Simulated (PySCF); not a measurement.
# One shape, several levels: CH5InO2 (SMILES [CH3][In]([OH])[OH])

Aim: a comparison of 6 runs (HF/3-21G, B2PLYP/def2-SVP, r2SCAN/def2-SVP, wB97M-V/def2-SVP, wB97X/def2-SVP, SCS-MP2/def2-SVP) of CH5InO2. The job is set up through a Python script.

The calculation is run with PySCF 2.14.0.

**1. Starting point**

CH5InO2: 9 atoms, total charge 0, spin state singlet. SMILES: `[CH3][In]([OH])[OH]`. The C1–H6 distance was set to 1.962 Å, away from the relaxed value. At this shape the atoms don't form one bonded unit as the SMILES string has it.

Bond lengths: C1–In2 2.127 Å, In2–O3 1.981 Å, In2–O4 1.993 Å, C1–H5 1.090 Å, C1–H7 1.089 Å, O3–H8 0.961 Å, O4–H9 0.959 Å. Angles: C1–In2–O3 124.7°, C1–In2–O4 129.1°, O3–In2–O4 106.2°, In2–C1–H5 109.8°, In2–C1–H7 109.4°, In2–O3–H8 111.0°, In2–O4–H9 114.4°, H5–C1–H7 109.7°.

**2. A single-point energy at HF/3-21G (run 1)**

Input file job.py:

```python
from pyscf import gto

mol = gto.M(
    atom='''
C       -0.325551       0.107351      -1.572992
In      -0.116051      -1.148949       0.131008
O        1.201849      -2.618849       0.294108
O       -1.137551      -1.125749       1.841808
H       -1.365351       0.116351      -1.899592
H        0.212100       1.936300      -1.107700
H        0.308549      -0.263949      -2.376592
H        1.126549      -3.056249       1.146308
H       -1.816051      -0.449149       1.889308
''',
    charge=0,
    verbose=3,
    basis='3-21g',
    max_memory=1860,
)

calc0 = mol.RHF()
calc0.conv_tol = 1e-10
calc0.kernel()
if not calc0.converged:
    calc0 = calc0.newton().run(calc0.mo_coeff, calc0.mo_occ)

energy = calc0.e_tot
print('E(%s) = %.9f' % ('HF', energy))
```

Command:

```sh
$ OMP_NUM_THREADS=1 python job.py
```

Log:

```text
converged SCF energy = -5904.08186647512
E(HF) = -5904.081866475
```

Run time: 1.5 s. Hardware: 1 thread of Intel Xeon at 2.70GHz, shared host; peak memory 0.14 GiB.

**3. A single-point energy at B2PLYP/def2-SVP (core potential) (run 2)**

Input file input.py:

```python
from pyscf import gto, dft, mp

mol = gto.M(
    atom='''
C     -0.325551     0.107351    -1.572992
In    -0.116051    -1.148949     0.131008
O      1.201849    -2.618849     0.294108
O     -1.137551    -1.125749     1.841808
H     -1.365351     0.116351    -1.899592
H      0.212100     1.936300    -1.107700
H      0.308549    -0.263949    -2.376592
H      1.126549    -3.056249     1.146308
H     -1.816051    -0.449149     1.889308
''',
    ecp={'In': 'def2-svp'},
    max_memory=1860,
    spin=0,
    basis='def2-svp',
    verbose=3,
)

calc0 = dft.RKS(mol)
calc0.xc = '0.53*HF + 0.47*B88, 0.73*LYP'
calc0.conv_tol = 1e-10
calc0.grids.level = 5
calc0.kernel()
if not calc0.converged:
    calc0 = calc0.newton().run(calc0.mo_coeff, calc0.mo_occ)

pt = mp.MP2(calc0, frozen=7).run()
etot = calc0.e_tot + 0.27 * pt.e_corr
print('PT2 part  %.8f' % (0.27 * pt.e_corr))
print('E = %.10f Eh' % etot)
```

Command:

```sh
$ OMP_NUM_THREADS=1 python input.py
```

Log:

```text
converged SCF energy = -380.766014958703
E(RMP2) = -381.558649321255  E_corr = -0.792634362551888
E(SCS-RMP2) = -381.543950341422  E_corr = -0.777935382718575
PT2 part  -0.21401128
E = -380.9800262366 Eh
```

Wall time 26 s (1 thread of Intel Xeon at 2.70GHz, shared host); peak memory 0.48 GiB.

Runs 3 to 5 aren't shown in full; the table further down has their settings and results.

**4. A single-point energy at SCS-MP2/def2-SVP (core potential) (run 6)**

Input file run.py:

```python
from pyscf import gto, mp

mol = gto.M(
    atom=[
    ('C', (-0.325551, 0.107351, -1.572992)),
    ('In', (-0.116051, -1.148949, 0.131008)),
    ('O', (1.201849, -2.618849, 0.294108)),
    ('O', (-1.137551, -1.125749, 1.841808)),
    ('H', (-1.365351, 0.116351, -1.899592)),
    ('H', (0.212100, 1.936300, -1.107700)),
    ('H', (0.308549, -0.263949, -2.376592)),
    ('H', (1.126549, -3.056249, 1.146308)),
    ('H', (-1.816051, -0.449149, 1.889308)),
],
    spin=0,
    verbose=3,
    basis='def2-svp',
    ecp={'In': 'def2-svp'},
    max_memory=1860,
)

mf = mol.RHF()
mf.conv_tol = 1e-10
mf.kernel()
if not mf.converged:
    mf = mf.newton().run(mf.mo_coeff, mf.mo_occ)

pt = mp.MP2(mf, frozen=7).run()
etot = mf.e_tot + 1.2 * pt.e_corr_os + pt.e_corr_ss / 3
print('E(%s) = %.9f' % ('SCS-MP2', etot))
```

Command:

```sh
$ OMP_NUM_THREADS=1 python run.py
```

Log:

```text
converged SCF energy = -379.430860803793
E(RMP2) = -380.061278535858  E_corr = -0.630417732064979
E(SCS-RMP2) = -380.050028669367  E_corr = -0.619167865573746
E(SCS-MP2) = -380.050028669
```

It took 2.7 s on 1 thread of Intel Xeon at 2.70GHz, shared host; peak memory 0.24 GiB.

**5. All runs side by side**

```tsv
run	level	core potential	frozen core orbitals	integration grid	energy (Eh)	dipole moment (D) of the reference	HOMO energy (eV)	LUMO energy (eV)	wall time
1	HF/3-21G	–	–	–	-5904.081866	2.83	-10.23	1.29	1.5 s
2	B2PLYP/def2-SVP (core potential)	def2-svp	7	5	-380.980026	2.65	-9.07	-1.21	26 s
3	r2SCAN/def2-SVP (core potential)	def2-svp	–	5	-381.405975	2.41	-6.51	-3.23	42 s
4	wB97M-V/def2-SVP (core potential)	def2-svp	–	5	-381.300951	2.52	-10.20	-0.45	2.4 min
5	wB97X/def2-SVP (core potential)	def2-svp	–	5	-381.417470	2.54	-10.32	-0.33	37 s
6	SCS-MP2/def2-SVP (core potential)	def2-svp	7	–	-380.050029	2.83	-10.60	0.84	2.7 s
```

**6. Outcome**

| quantity | value |
| --- | --- |
| run 6: total energy | -380.05003 Eh |
| run 6: dipole moment (Hartree–Fock density) | 2.83 D |
| run 6: HOMO energy (Hartree–Fock orbitals) | -10.60 eV |
| run 6: LUMO energy (Hartree–Fock orbitals) | 0.84 eV |
| run 6: HOMO–LUMO gap (Hartree–Fock orbitals) | 11.44 eV |
| run 6: correlation energy (7 core orbitals frozen) | -619.2 mEh |

Among the runs that give it from their own density at one geometry, the dipole moment runs from 2.41 D (r2SCAN/def2-SVP) to 2.83 D (HF/3-21G). The two ends differ in method and basis and treatment of relativity. Among the like runs compared (one geometry, species and surroundings), the HOMO–LUMO gap runs from 3.29 eV (r2SCAN/def2-SVP) to 11.52 eV (HF/3-21G). Totals of different functionals can't be ranked against each other. Some runs of one species differ in core potentials or relativity; totals across that change don't compare. In run 1 relativity is left out where basis or elements ask for it. All runs together took 4.2 min, the longest 2.4 min.
